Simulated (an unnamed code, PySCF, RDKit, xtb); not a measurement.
# C3H7F3GaN: which of the isomers drawn lies lowest?

A sample of isomers of C3H7F3GaN is drawn. Aim: find which of them has the lowest free energy at 298.15 K, then its properties. The sample is small against all isomers, and the most stable one of this formula need not be in it.

The funnel: GFN2-xTB relaxations, single points with a density functional, relaxations at B3LYP-D3(BJ)/def2-SVP, harmonic vibrations (at GFN2-xTB), and a last energy at a higher level. All values are calculated.

2 further runs of the same task are left out: 2 set aside as unsound or not needed.

### 1 Possible bonding patterns

Isomers were taken from a list of plausible structures; this is a sample, not all of them. That gives 4 candidates.

```csv
label,SMILES,spin
c422,N[CH2][GaH][CH2]C(F)(F)F,singlet
c746,[CH3][Ga]([NH2])[CH2]C(F)(F)F,singlet
c894,[CH3][Ga]([CH2]N)[C](F)(F)F,singlet
c947,[CH3][GaH][C@@H](N)C(F)(F)F,singlet
```

Candidates are built by distance geometry, with a force field where one applies, in up to four conformers (letters a to d).

### 2 First filter: tight binding

All 10 starts are relaxed the same way. One of them, c894a (taken from a list of positional isomers, embedded by distance geometry and UFF), in full:

start.xyz reads:

```xyz
15
c894a
C      0.114051    -0.647869    -1.161307
C      2.083725     1.634412    -0.967709
C     -0.271322     1.404109     1.185343
F      0.418038     0.616910     2.060928
F     -0.087427     2.757686     1.502032
F     -1.629738     1.105473     1.291002
Ga     0.421388     0.957603    -0.719298
N      3.051944     1.230236     0.030608
H     -0.922737    -0.849022    -1.083304
H      0.669825    -1.257221    -0.361944
H      0.572614    -0.920304    -2.107200
H      1.870450     2.750764    -0.925986
H      2.416537     1.361432    -1.984850
H      3.135358     0.179034    -0.053700
H      3.918574     1.607789    -0.264924
```

Run with:

```
$ xtb start.xyz --gfn 2 --opt
```

Output, shortened:

```text
* xtb version 6.7.1
[...]
          :  # basis functions                  45          :
[...]
          :  # electrons                        48          :
[...]
          :  Hamiltonian                  GFN2-xTB          :
[...]
          :  net charge                          0          :
          :  unpaired electrons                  0          :
[...]
   *** convergence criteria satisfied after 12 iterations ***
[...]
   *** GEOMETRY OPTIMIZATION CONVERGED AFTER 45 ITERATIONS ***
[...]
   *** convergence criteria satisfied after 3 iterations ***
[...]
         ::                     SUMMARY                     ::
         :::::::::::::::::::::::::::::::::::::::::::::::::::::
         :: total energy             -28.269739598631 Eh    ::
         :: gradient norm              0.000501194502 Eh/a0 ::
         :: HOMO-LUMO gap              3.776658715790 eV    ::
         ::.................................................::
         :: SCC energy               -28.436040248731 Eh    ::
         :: -> isotropic ES            0.053921147575 Eh    ::
         :: -> anisotropic ES          0.000525807402 Eh    ::
         :: -> anisotropic XC         -0.005874915071 Eh    ::
         :: -> dispersion             -0.009109433826 Eh    ::
         :: repulsion energy           0.166300650100 Eh    ::
         :: add. restraining           0.000000000000 Eh    ::
         :: total charge              -0.000000000000 e     ::
         :::::::::::::::::::::::::::::::::::::::::::::::::::::
[...]
        24        2.0000           -0.3847221             -10.4688 (HOMO)
        25                         -0.2459324              -6.6922 (LUMO)
[...]
          | TOTAL ENERGY              -28.269739598631 Eh   |
          | GRADIENT NORM               0.000501194502 Eh/α |
          | HOMO-LUMO GAP               3.776658715790 eV   |
           -------------------------------------------------
[...]
```

### 3 The minima found

10 of the 10 relaxations converged; the search merged 2 into others by its test of bonds and energy. 8 distinct structures remain:

```csv
label,start,SMILES after,spin,energy (kcal/mol),note
c746b,drawn,[CH3][Ga]([NH2])[CH2]C(F)(F)F,singlet,0.0,
c746d,drawn,[CH3][Ga]([NH2])[CH2]C(F)(F)F,singlet,0.2,
c947d,drawn,[CH3][GaH][C@@H](N)C(F)(F)F,singlet,19.7,
c947c,drawn,[CH3][GaH][C@@H](N)C(F)(F)F,singlet,19.7,
c947b,drawn,[CH3][GaH][C@@H](N)C(F)(F)F,singlet,20.4,
c422a,drawn,[F][C]([F])([F])[CH2][GaH]1[CH2][NH2]1 ‡,singlet,21.9,bonds changed
c947a,drawn,[CH3][GaH][C@@H](N)C(F)(F)F,singlet,22.1,
c894a,drawn,[CH3][Ga]1([C]([F])([F])[F])[CH2][NH2]1 ‡,singlet,33.8,bonds changed
```

‡ marks the bonded skeleton alone, with all bonds drawn single: no Lewis structure was assigned that passes a check against the bond lengths.

### 4 Second filter: single points

A choice of the minima (the low ones first, few conformers of a pattern, up to a cap) and the lowest that fell apart get a single point at r2SCAN-D4/def2-SVP on the tight-binding geometry, and one at HF/STO-3G for comparison. Some singlets are also tried as triplets at the same geometry (label ending in t). Within 40 kcal/mol but not screened, among others: c947b, c947a. The first, c746b:

input.yaml reads:

```yaml
crystal:
  periodic: [false, false, false]
  atoms:
    - {symbol: C, position_ang: [-0.088202, -0.406344, -1.716872]}
    - {symbol: C, position_ang: [1.105610, 2.260818, 0.498322]}
    - {symbol: C, position_ang: [0.534791, 1.308184, 1.476620]}
    - {symbol: F, position_ang: [0.320202, 1.731657, 2.726928]}
    - {symbol: F, position_ang: [1.342282, 0.200592, 1.593914]}
    - {symbol: F, position_ang: [-0.641582, 0.805712, 1.034332]}
    - {symbol: Ga, position_ang: [1.355741, 0.718044, -0.862234]}
    - {symbol: "N", position_ang: [3.117197, 0.468503, -1.243132]}
    - {symbol: H, position_ang: [-0.279818, -1.286882, -1.099553]}
    - {symbol: H, position_ang: [0.232649, -0.740525, -2.704850]}
    - {symbol: H, position_ang: [-1.023684, 0.147940, -1.811008]}
    - {symbol: H, position_ang: [3.880516, 1.014688, -0.863214]}
    - {symbol: H, position_ang: [3.473728, -0.105389, -1.995369]}
    - {symbol: H, position_ang: [0.389720, 3.065554, 0.332633]}
    - {symbol: H, position_ang: [2.029863, 2.678702, 0.902792]}
basis:
  gaussian: {orbitals: def2-SVP}
hamiltonian: {xc: r2scan, dispersion: d4}
scf: {lower_state_search: off}
output: {orbitals: {seedname: orbitals}}
```

Run with:

```
$ dft run input.yaml --threads 2 --pin off --max-ram 5220MiB --events-out events.jsonl --progress --plain --runs-dir runs
```

Output, shortened:

```text
Warning: RAYON_NUM_THREADS=2 ignored (pool sized by the plan → 2); use --threads N
Functional definition: r2SCAN
  name "r2SCAN"
[...]
1851 factors; their error is unknown
[...]
mean field -65222.04390183 eV, -2396.8659043029 hartree, gradient 5.7e-6 eV, S^2 0.000000; 0 other end points of the search recorded, 0 dependent functions left out
reference -65222.04391321 eV, -2396.8659047213 hartree; 45, 45 occupied and 120, 120 virtual orbitals, 1851 factors
Total energy: -65222.13410908 eV, -2396.8692193583 hartree
Checks for a lower state left out: stability, starts, cluster_reference, orbital_swaps, neighbouring_geometries, increment
```

It took 6.3 s on 2 threads of Arm Neoverse V1, shared host; peak memory 0.24 GiB.

Relative energies in kcal/mol, each column from its lowest structure that stays in one piece:

```csv
label,SMILES,spin,GFN2-xTB,HF/STO-3G,r2SCAN-D4/def2-SVP
c746d,[CH3][Ga]([NH2])[CH2]C(F)(F)F,singlet,0.2,0.0,0.0
c746b,[CH3][Ga]([NH2])[CH2]C(F)(F)F,singlet,0.0,1.3,0.5
c947d,[CH3][GaH][C@@H](N)C(F)(F)F,singlet,19.7,42.6,30.3
c947c,[CH3][GaH][C@@H](N)C(F)(F)F,singlet,19.7,42.8,30.5
c894a,[CH3][Ga]1([C]([F])([F])[F])[CH2][NH2]1 ‡,singlet,33.8,29.2,31.3
c422a,[F][C]([F])([F])[CH2][GaH]1[CH2][NH2]1 ‡,singlet,21.9,32.0,33.6
c746dt,[CH3][Ga]([NH2])[CH2]C(F)(F)F,triplet,–,–,123.8
c947dt,[CH3][GaH][C@@H](N)C(F)(F)F,triplet,–,–,136.0
```

‡ marks the bonded skeleton alone, with all bonds drawn single: no Lewis structure was assigned that passes a check against the bond lengths.

### 5 Relaxing the best candidates

3 candidates are relaxed at B3LYP-D3(BJ)/def2-SVP (chosen among the lowest in one piece, one conformer a pattern). The first, c746d:

input.yaml reads:

```yaml
crystal:
  periodic: [false, false, false]
  atoms:
    - {symbol: C, position_ang: [2.654785, 0.518451, -0.087647]}
    - {symbol: C, position_ang: [-0.676872, -0.546102, -0.642739]}
    - {symbol: C, position_ang: [-1.360114, 0.682559, -0.178389]}
    - {symbol: F, position_ang: [-2.482784, 0.546558, 0.538088]}
    - {symbol: F, position_ang: [-0.514036, 1.434324, 0.607696]}
    - {symbol: F, position_ang: [-1.660889, 1.501886, -1.208359]}
    - {symbol: Ga, position_ang: [0.978523, 0.559571, -1.217893]}
    - {symbol: "N", position_ang: [0.861326, 1.420211, -2.810870]}
    - {symbol: H, position_ang: [2.422430, 0.806514, 0.939816]}
    - {symbol: H, position_ang: [3.407449, 1.202921, -0.482688]}
    - {symbol: H, position_ang: [3.082097, -0.485437, -0.068395]}
    - {symbol: H, position_ang: [0.004793, 1.603985, -3.319238]}
    - {symbol: H, position_ang: [1.624789, 1.914178, -3.254218]}
    - {symbol: H, position_ang: [-1.305957, -1.043641, -1.381104]}
    - {symbol: H, position_ang: [-0.532117, -1.210353, 0.211597]}
basis:
  gaussian: {orbitals: def2-SVP}
magnetization: {spin_polarized: false}
hamiltonian: {xc: {name: B3LYP}, dispersion: d3bj}
scf: {lower_state_search: "off"}
relax: {f_tol: 0.006}
```

Run with:

```
$ dft run input.yaml --threads 2 --pin off --max-ram 5220MiB --events-out events.jsonl --progress --plain --runs-dir runs
```

Output, shortened:

```text
Warning: RAYON_NUM_THREADS=2 ignored (pool sized by the plan → 2); use --threads N
[...]
Functional definition: B3LYP
  name "B3LYP"
[...]
1797 factors; integrals over basis functions are off by at most 3.5e-4 eV
[...]
mean field -65229.58319106 eV, -2397.1429680720 hartree, gradient 1.7e-6 eV, S^2 0.000000; 0 other end points of the search recorded, 0 dependent functions left out
[...]
Atom 11 at    -0.053520     1.975391    -2.782327 Å, force    -0.000975     0.000031    -0.000732 eV/Å
Atom 12 at     1.604426     2.218021    -2.943644 Å, force     0.001599     0.001035    -0.001272 eV/Å
Atom 13 at    -0.716670    -1.156595    -0.719464 Å, force     0.000490     0.000390     0.000367 eV/Å
Atom 14 at    -0.391767    -0.360714     0.829703 Å, force     0.000622     0.000066    -0.000601 eV/Å
Dipole moment:     0.486556    -0.134387    -0.068677 e Å
Checks for a lower state left out: stability, starts, cluster_reference, orbital_swaps, neighbouring_geometries, increment
```

Run time: 3.3 min. Hardware: 2 threads of Arm Neoverse V1, shared host; peak memory 0.49 GiB.

Energy change by step (eV): 0.0000, -0.2801, -0.3565, -0.3865, -0.1321, -0.4025, -0.4054, -0.3934, -0.4073, -0.4089, -0.4098, -0.4109, -0.4125, -0.4146, -0.4172, -0.4209, -0.4251, -0.4286, -0.4311, -0.4337, -0.4357, -0.4371, -0.4375, -0.4377, -0.4377, -0.4377.

After the run. Bond lengths: C2–C3 1.497 Å, C3–F4 1.349 Å, C3–F5 1.352 Å, C3–F6 1.356 Å, C1–Ga7 1.971 Å, C2–Ga7 2.003 Å, Ga7–N8 1.816 Å, C1–H9 1.102 Å, C1–H10 1.100 Å, C1–H11 1.102 Å, N8–H12 1.015 Å, N8–H13 1.014 Å, C2–H14 1.102 Å, C2–H15 1.100 Å. Some angles: C2–C3–F4 113.2°, C2–C3–F5 111.8°, C2–C3–F6 111.9°, F4–C3–F5 106.5°, F4–C3–F6 106.3°, F5–C3–F6 106.8°, C3–C2–Ga7 113.9°, C1–Ga7–C2 123.2°, C1–Ga7–N8 121.4°, C2–Ga7–N8 115.4°.

### 6 Ranking at B3LYP-D3(BJ)/def2-SVP

```csv
label,spin,r2SCAN-D4/def2-SVP (kcal/mol),"B3LYP-D3(BJ)/def2-SVP, relaxed (kcal/mol)",time,note
c746d,singlet,0.0,0.0,3.3 min,
c947d,singlet,30.3,27.4,4.8 min,rearranged to [CH3][GaH]1[NH2][CH]1[C]([F])([F])[F] ‡
c894a,singlet,31.3,33.5,2.1 min,
```

‡ marks the bonded skeleton alone, with all bonds drawn single: no Lewis structure was assigned that passes a check against the bond lengths.

c746d: Bond lengths: C2–C3 1.497 Å, C3–F4 1.349 Å, C3–F5 1.352 Å, C3–F6 1.356 Å, C1–Ga7 1.971 Å, C2–Ga7 2.003 Å, Ga7–N8 1.816 Å, C1–H9 1.102 Å, C1–H10 1.100 Å, C1–H11 1.102 Å, N8–H12 1.015 Å, N8–H13 1.014 Å, C2–H14 1.102 Å, C2–H15 1.100 Å. Some angles: C2–C3–F4 113.2°, C2–C3–F5 111.8°, C2–C3–F6 111.9°, F4–C3–F5 106.5°, F4–C3–F6 106.3°, F5–C3–F6 106.8°, C3–C2–Ga7 113.9°, C1–Ga7–C2 123.2°, C1–Ga7–N8 121.4°, C2–Ga7–N8 115.4°.

c947d: Bond lengths: C2–C3 1.494 Å, C3–F4 1.357 Å, C3–F5 1.340 Å, C3–F6 1.357 Å, C1–Ga7 1.975 Å, C2–Ga7 2.001 Å, C2–N8 1.489 Å, C1–H9 1.102 Å, C1–H10 1.100 Å, C1–H11 1.101 Å, Ga7–H12 1.568 Å, C2–H13 1.096 Å, N8–H14 1.020 Å, N8–H15 1.020 Å. Some angles: C2–C3–F4 111.4°, C2–C3–F5 111.6°, C2–C3–F6 113.1°, F4–C3–F5 107.8°, F4–C3–F6 105.6°, F5–C3–F6 107.1°, C3–C2–Ga7 127.3°, C3–C2–N8 114.1°, Ga7–C2–N8 79.0°, C1–Ga7–C2 118.4°.

c894a: Bond lengths: C3–F4 1.355 Å, C3–F5 1.370 Å, C3–F6 1.357 Å, C1–Ga7 1.969 Å, C2–Ga7 1.974 Å, C3–Ga7 2.032 Å, C2–N8 1.507 Å, C1–H9 1.102 Å, C1–H10 1.101 Å, C1–H11 1.101 Å, C2–H12 1.097 Å, C2–H13 1.097 Å, N8–H14 1.019 Å, N8–H15 1.019 Å. Some angles: F4–C3–F5 105.7°, F4–C3–F6 106.2°, F4–C3–Ga7 114.3°, F5–C3–F6 105.8°, F5–C3–Ga7 111.2°, F6–C3–Ga7 113.0°, C1–Ga7–C2 127.3°, C1–Ga7–C3 122.5°, C2–Ga7–C3 109.6°, Ga7–C2–N8 76.1°.

### 7 Are they minima? Harmonic frequencies

The lowest few go on as finalists. In this search the thermal terms come from GFN2-xTB at its own nearest minimum. The first, c746d:

start.xyz reads:

```xyz
15
c746d
C      2.943204     0.192997    -0.380550
C     -0.530143    -0.179162    -0.246669
C     -1.751386     0.668410    -0.427268
F     -2.865022     0.114618     0.095740
F     -1.612864     1.878430     0.159710
F     -2.019778     0.897172    -1.736102
Ga     1.131990     0.616719    -1.031137
N      0.870649     1.727502    -2.444473
H      3.064479     0.536609     0.659536
H      3.717794     0.672041    -0.997658
H      3.112029    -0.895815    -0.389739
H     -0.053520     1.975391    -2.782327
H      1.604426     2.218021    -2.943644
H     -0.716670    -1.156595    -0.719464
H     -0.391767    -0.360714     0.829703
```

Run with:

```
$ xtb start.xyz --gfn 2 --ohess tight
```

Output, shortened:

```text
[...]
         ::                     SUMMARY                     ::
         :::::::::::::::::::::::::::::::::::::::::::::::::::::
         :: total energy             -28.323248529372 Eh    ::
         :: gradient norm              0.000133166541 Eh/a0 ::
         :: HOMO-LUMO gap              4.489074617320 eV    ::
         ::.................................................::
         :: SCC energy               -28.507040751747 Eh    ::
         :: -> isotropic ES            0.064046246764 Eh    ::
         :: -> anisotropic ES         -0.001097078701 Eh    ::
         :: -> anisotropic XC         -0.009145696957 Eh    ::
         :: -> dispersion             -0.008990964805 Eh    ::
         :: repulsion energy           0.183792222375 Eh    ::
         :: add. restraining           0.000000000000 Eh    ::
         :: total charge              -0.000000000000 e     ::
         :::::::::::::::::::::::::::::::::::::::::::::::::::::
[...]
          | TOTAL ENERGY              -28.323248529373 Eh   |
          | TOTAL ENTHALPY            -28.214177336352 Eh   |
          | TOTAL FREE ENERGY         -28.265266318191 Eh   |
          | GRADIENT NORM               0.000133137924 Eh/α |
[...]
```

### 8 Zero-point energy and free-energy terms

As xtb prints them, at 298.15 K, with its own treatment of low modes:

```csv
label,SMILES,spin,lowest mode (cm⁻¹),zero-point (kcal/mol),G − E (kcal/mol)
c746d,[CH3][Ga]([NH2])[CH2]C(F)(F)F,singlet,22,60.3,36.4
c947d,[CH3][GaH]1[NH2][CH]1[C]([F])([F])[F] ‡,singlet,57,59.8,36.7
c894a,[CH3][Ga]1([C]([F])([F])[F])[CH2][NH2]1 ‡,singlet,29,60.9,36.2
```

‡ marks the bonded skeleton alone, with all bonds drawn single: no Lewis structure was assigned that passes a check against the bond lengths.

### 9 Last filter: a higher level

Single points at CCSD(T)/def2-SVP + MP2/def2-TZVPP - MP2/def2-SVP on the refined geometries decide the order.

c746d, CCSD(T)/def2-SVP:

input.yaml reads:

```yaml
crystal:
  periodic: [false, false, false]
  atoms:
    - {symbol: C, position_ang: [2.943204, 0.192997, -0.380550]}
    - {symbol: C, position_ang: [-0.530143, -0.179162, -0.246669]}
    - {symbol: C, position_ang: [-1.751386, 0.668410, -0.427268]}
    - {symbol: F, position_ang: [-2.865022, 0.114618, 0.095740]}
    - {symbol: F, position_ang: [-1.612864, 1.878430, 0.159710]}
    - {symbol: F, position_ang: [-2.019778, 0.897172, -1.736102]}
    - {symbol: Ga, position_ang: [1.131990, 0.616719, -1.031137]}
    - {symbol: N, position_ang: [0.870649, 1.727502, -2.444473]}
    - {symbol: H, position_ang: [3.064479, 0.536609, 0.659536]}
    - {symbol: H, position_ang: [3.717794, 0.672041, -0.997658]}
    - {symbol: H, position_ang: [3.112029, -0.895815, -0.389739]}
    - {symbol: H, position_ang: [-0.053520, 1.975391, -2.782327]}
    - {symbol: H, position_ang: [1.604426, 2.218021, -2.943644]}
    - {symbol: H, position_ang: [-0.716670, -1.156595, -0.719464]}
    - {symbol: H, position_ang: [-0.391767, -0.360714, 0.829703]}
basis:
  gaussian:
    orbitals: def2-SVP
correlation:
  method: ccsd_t
  frozen_orbitals: {H: 0, C: 1, "N": 1, Ga: 9, F: 1}
```

Run with:

```
$ dft run input.yaml --threads 2 --pin off --max-ram 5220MiB --events-out events.jsonl --progress --plain --runs-dir runs
```

Output, shortened:

```text
Warning: RAYON_NUM_THREADS=2 ignored (pool sized by the plan → 2); use --threads N
Functional definition: HF
  name "HF"
[...]
1655 factors; integrals over basis functions are off by at most 1.2e-3 eV
[...]
mean field -65120.29594922 eV, -2393.1267360120 hartree, gradient 4.6e-6 eV, S^2 0.000000; 0 other end points of the search recorded, 0 dependent functions left out
16 core orbitals not correlated: weight in the atoms' cores, before any rotation towards them, 1.000 or more for the frozen orbitals, at most 0.000 for the correlated occupied ones
reference -65120.29594922 eV, -2393.1267360120 hartree; 29, 29 occupied and 120, 120 virtual orbitals, 1655 factors
second order -36.84223239 eV of doubles, -0.00000000 eV of singles
cycle   1  -36.80921637 eV  change    3.3e-2 eV  update   1.4e-1
[...]
cycle   9  -37.89715834 eV  change   -3.6e-5 eV  update   3.4e-5
perturbative correction -0.98100627 eV, -0.0360513157 hartree
Total energy: -65159.17411383 eV, -2394.5554822089 hartree
```

Run time: 3.9 min. Hardware: 2 threads of Arm Neoverse V1, shared host; peak memory 2 GiB.

### 10 c746d at MP2/def2-TZVPP

input.yaml, as its differences from that of step 9:

```diff
@@ -1 +1,3 @@
+basis:
+  gaussian: {orbitals: def2-TZVPP}
 crystal:
@@ -18,7 +20,2 @@
     - {symbol: H, position_ang: [-0.391767, -0.360714, 0.829703]}
-basis:
-  gaussian:
-    orbitals: def2-SVP
-correlation:
-  method: ccsd_t
-  frozen_orbitals: {H: 0, C: 1, "N": 1, Ga: 9, F: 1}
+correlation: {method: mp2, frozen_orbitals: {H: 0, C: 1, "N": 1, Ga: 9, F: 1}}
```

Run with:

```
$ dft run input.yaml --threads 2 --pin off --max-ram 5220MiB --events-out events.jsonl --progress --plain --runs-dir runs
```

Output, shortened:

```text
Warning: RAYON_NUM_THREADS=2 ignored (pool sized by the plan → 2); use --threads N
[... 2 set-up lines as earlier in the session ...]
[...]
2250 factors; integrals over basis functions are off by at most 1.2e-3 eV
[...]
mean field -65142.61974541 eV, -2393.9471203902 hartree, gradient 8.8e-6 eV, S^2 0.000000; 0 other end points of the search recorded, 0 dependent functions left out
16 core orbitals not correlated: weight in the atoms' cores, before any rotation towards them, 1.000 or more for the frozen orbitals, at most 0.000 for the correlated occupied ones
reference -65142.61974541 eV, -2393.9471203902 hartree; 29, 29 occupied and 318, 318 virtual orbitals, 2250 factors
second order -46.24179786 eV of doubles, -0.00000000 eV of singles
Total energy: -65188.86154326 eV, -2395.6464751176 hartree
```

It took 28 s on 2 threads of Arm Neoverse V1, shared host; peak memory 1.4 GiB.

### 11 c947d at CCSD(T)/def2-SVP

input.yaml reads:

```yaml
crystal:
  periodic: [false, false, false]
  atoms:
    - {symbol: C, position_ang: [-0.678920, 0.628687, -0.861845]}
    - {symbol: C, position_ang: [1.159420, -1.348640, 1.230727]}
    - {symbol: C, position_ang: [1.450914, -0.370368, 2.320977]}
    - {symbol: F, position_ang: [1.459616, 0.903399, 1.852625]}
    - {symbol: F, position_ang: [0.540394, -0.440401, 3.301614]}
    - {symbol: F, position_ang: [2.667016, -0.557546, 2.892359]}
    - {symbol: Ga, position_ang: [-0.211094, -1.178942, -0.216775]}
    - {symbol: "N", position_ang: [2.030101, -1.198928, 0.032197]}
    - {symbol: H, position_ang: [-1.719426, 0.863865, -0.583861]}
    - {symbol: H, position_ang: [-0.027975, 1.388401, -0.404399]}
    - {symbol: H, position_ang: [-0.603304, 0.695937, -1.958165]}
    - {symbol: H, position_ang: [-0.691431, -2.555730, -0.792838]}
    - {symbol: H, position_ang: [1.233506, -2.366477, 1.631473]}
    - {symbol: H, position_ang: [2.816262, -1.846046, -0.019476]}
    - {symbol: H, position_ang: [2.377614, -0.245268, -0.069538]}
basis:
  gaussian:
    orbitals: def2-SVP
correlation:
  method: ccsd_t
  frozen_orbitals: {H: 0, C: 1, "N": 1, Ga: 9, F: 1}
```

Run with:

```
$ dft run input.yaml --threads 2 --pin off --max-ram 5220MiB --events-out events.jsonl --progress --plain --runs-dir runs
```

Output, shortened:

```text
Warning: RAYON_NUM_THREADS=2 ignored (pool sized by the plan → 2); use --threads N
[... 2 set-up lines as earlier in the session ...]
[...]
1657 factors; integrals over basis functions are off by at most 1.3e-3 eV
[...]
mean field -65118.97445601 eV, -2393.0781720323 hartree, gradient 1.9e-6 eV, S^2 0.000000; 0 other end points of the search recorded, 0 dependent functions left out
16 core orbitals not correlated: weight in the atoms' cores, before any rotation towards them, 1.000 or more for the frozen orbitals, at most 0.000 for the correlated occupied ones
reference -65118.97445601 eV, -2393.0781720323 hartree; 29, 29 occupied and 120, 120 virtual orbitals, 1657 factors
second order -36.86161392 eV of doubles, -0.00000000 eV of singles
cycle   1  -36.85229059 eV  change    9.3e-3 eV  update   1.4e-1
[...]
cycle   9  -37.96424506 eV  change   -4.9e-5 eV  update   3.7e-5
perturbative correction -1.00001365 eV, -0.0367498239 hartree
Total energy: -65157.93871473 eV, -2394.5100821290 hartree
```

Run time: 3.7 min. Hardware: 2 threads of Arm Neoverse V1, shared host; peak memory 2 GiB.

[end of part 1 of 2]
